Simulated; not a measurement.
# GdBi: the cost of one run

Method: DFT PBE, scalar-relativistic, plane waves, PAW.

## (1) The structure to begin with

It takes space group Fm-3m (No. 225, cubic). Conventional cell: a = 6.404 Å, b = 6.404 Å, c = 6.404 Å, α = 90.00°, β = 90.00°, γ = 90.00°. Gd (site symmetry m-3m) is surrounded by 6 Bi at 3.20 Å. Around Bi (site symmetry m-3m) lie 6 Gd at 3.20 Å.

As a file:

```cif
data_structure
_symmetry_space_group_name_H-M 'P 1'
_symmetry_Int_Tables_number 1
_cell_length_a 4.5284
_cell_length_b 4.5284
_cell_length_c 4.5284
_cell_angle_alpha 60.000
_cell_angle_beta 60.000
_cell_angle_gamma 60.000
_cell_volume 65.66
loop_
_atom_site_label
_atom_site_type_symbol
_atom_site_fract_x
_atom_site_fract_y
_atom_site_fract_z
_atom_site_occupancy
Gd1 Gd 0.00000 0.00000 0.00000 1
Bi1 Bi 0.50000 0.50000 0.50000 1
```

This cell comes from an earlier session at PBE: 32.831 Å³/atom at 0.00 GPa, on a 10×10×10 mesh.

## (2) Ferromagnetic, larger cell

Contents of input.yaml:

```yaml
crystal:
  lattice:
    - [0.0, 3.2020416661, -3.2020416661]
    - [0.0, 3.2020416661, 3.2020416661]
    - [6.4040833322, 0.0, 0.0]
  atoms:
    - { symbol: Gd, position: [0.0, 0.0, 0.0], spin: 7.0 }
    - { symbol: Bi, position: [0.0, 1.0, 0.5] }
    - { symbol: Gd, position: [0.5, 0.5, 0.5], spin: 7.0 }
    - { symbol: Bi, position: [0.5, 1.5, 1.0] }
basis:
  ecutwfc: 420
  ecutrho_ratio: 4
kpoints:
  mp_grid: { grid: [6, 6, 4] }
hamiltonian:
  xc: pbe
scf:
  occupations: { method: gaussian, width: 0.05 }
  lower_state_search: "off"
output:
  forces: true
  stress: true
  eigenvalues: true
  populations: true
magnetization:
  spin_polarized: true
```

The run is started by

```console
dft run input.yaml --threads 4 --pin off --max-ram 10240MiB --backend cpu --events-out ev --progress --plain --runs-dir out
```

What time and memory should one allow on 4 threads of Intel Xeon Platinum 8259CL at 2.50GHz (Skylake/Cascade Lake), shared host?

About 17 s, with a peak of 0.68 GiB.
